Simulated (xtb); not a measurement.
**C2H6OSi (SMILES CO[Si]C): GFN2-xTB (accuracy 3)**

Wanted: energy and forces of C2H6OSi. 

The calculation is run with xtb 6.7.1.

8 further runs of the same task are left out: 8 set aside as unsound or not needed.

## (1) Starting point

C2H6OSi: 10 atoms, total charge 0, spin state singlet. SMILES: `CO[Si]C`. Geometry: optimised at GFN2-xTB. This is one conformer, not always the lowest.

Bond lengths: C1–O2 1.397 Å, O2–Si3 1.625 Å, Si3–C4 1.927 Å, C1–H5 1.093 Å, C1–H6 1.092 Å, C1–H7 1.093 Å, C4–H8 1.092 Å, C4–H9 1.092 Å, C4–H10 1.088 Å. Some angles: C1–O2–Si3 137.2°, O2–Si3–C4 105.2°, O2–C1–H5 108.9°, O2–C1–H6 112.0°, O2–C1–H7 108.8°, Si3–C4–H8 111.6°, Si3–C4–H9 111.6°, Si3–C4–H10 111.7°, H5–C1–H6 109.1°, H5–C1–H7 108.9°.

## (2) Energy and gradient at GFN2-xTB (accuracy 3)

File coord:

```
$coord
     -0.880669065859      2.478073456267     -1.533323777521  c
      1.612559993927      2.001295555024     -0.806119370243  o
      3.139723264282     -0.204468366685      0.689655549182  si
      0.617486908483     -2.676910439100      1.578110286675  c
     -0.955823473836      2.645087451161     -3.590385150483  h
     -2.162791549634      0.976912817387     -0.931786157530  h
     -1.490729350672      4.263127650850     -0.692943672639  h
     -0.312390625662     -3.449147019928     -0.095109915852  h
     -0.846691790139     -1.868013171454      2.787497211913  h
      1.435983984842     -4.262919780976      2.599885202260  h
$end
```

The run is started by

```bash
xtb --grad --gfn 2 --uhf 0 --acc 3 --parallel 1 -- coord > run.log
```

Log:

```text
* xtb version 6.7.1
[...]
          :  # basis functions                  28          :
[...]
          :  # electrons                        24          :
[...]
          :  Hamiltonian                  GFN2-xTB          :
[...]
          :  net charge                          0          :
          :  unpaired electrons                  0          :
[...]
   *** convergence criteria satisfied after 11 iterations ***
[...]
         ::                     SUMMARY                     ::
         :::::::::::::::::::::::::::::::::::::::::::::::::::::
         :: total energy             -13.117354812481 Eh    ::
         :: gradient norm              0.000051280330 Eh/a0 ::
         :: HOMO-LUMO gap              2.854149899011 eV    ::
         ::.................................................::
         :: SCC energy               -13.248800983006 Eh    ::
         :: -> isotropic ES            0.024823337501 Eh    ::
         :: -> anisotropic ES         -0.001902494114 Eh    ::
         :: -> anisotropic XC         -0.000310100831 Eh    ::
         :: -> dispersion             -0.005120295230 Eh    ::
         :: repulsion energy           0.131446170524 Eh    ::
         :: add. restraining           0.000000000000 Eh    ::
         :: total charge              -0.000000000000 e     ::
         :::::::::::::::::::::::::::::::::::::::::::::::::::::
[...]
        12        2.0000           -0.3244952              -8.8300 (HOMO)
        13                         -0.2196071              -5.9758 (LUMO)
[...]
     #   Z          covCN         q      C6AA      α(0)
     1   6 c        3.649     0.049    20.068     6.436
     2   8 o        1.621    -0.376    20.411     6.098
     3  14 si       1.665     0.401   185.089    28.928
     4   6 c        3.643    -0.194    24.714     7.146
     5   1 h        0.924     0.031     2.567     2.505
     6   1 h        0.924     0.027     2.628     2.535
     7   1 h        0.924     0.031     2.565     2.505
     8   1 h        0.924     0.013     2.840     2.635
     9   1 h        0.924     0.013     2.841     2.636
    10   1 h        0.925     0.004     2.996     2.707
[...]
     #   Z sym  total        # sym  WBO       # sym  WBO       # sym  WBO
 ---------------------------------------------------------------------------
     1   6 c    3.962 --     6 h    0.983     2 o    0.981     7 h    0.979
                             5 h    0.979
     2   8 o    2.265 --     3 si   1.221     1 c    0.981
     3  14 si   2.284 --     2 o    1.221     4 c    0.966
     4   6 c    3.962 --    10 h    0.996     8 h    0.980     9 h    0.980
                             3 si   0.966
     5   1 h    0.999 --     1 c    0.979
     6   1 h    0.999 --     1 c    0.983
     7   1 h    0.999 --     1 c    0.979
     8   1 h    1.000 --     4 c    0.980
     9   1 h    1.000 --     4 c    0.980
    10   1 h    1.000 --     4 c    0.996
 ---------------------------------------------------------------------------
[...]
molecular dipole:
                 x           y           z       tot (Debye)
 q only:        0.344      -0.037       0.084
   full:       -0.710      -0.245       0.002       1.909
molecular quadrupole (traceless):
[...]
          | TOTAL ENERGY              -13.117354812481 Eh   |
          | GRADIENT NORM               0.000051280330 Eh/α |
          | HOMO-LUMO GAP               2.854149899011 eV   |
           -------------------------------------------------
[...]
```

Standard error:

```text
normal termination of xtb
```

It took 0.042 s on 1 thread of Intel Xeon at 2.70GHz, shared host.

## (3) What came out

At GFN2-xTB (accuracy 3):

```
                      quantity          value
                  total energy   -13.11735 Eh
                 dipole moment         1.91 D
                   HOMO energy       -8.83 eV
                   LUMO energy       -5.98 eV
                 HOMO–LUMO gap        2.85 eV
             dispersion energy  -13.44 kJ/mol
      largest force on an atom     0.002 eV/Å
mean polarisability (D4 model)     64.1 bohr³
```

In words: The accuracy setting is loose, so the last digits carry no meaning.
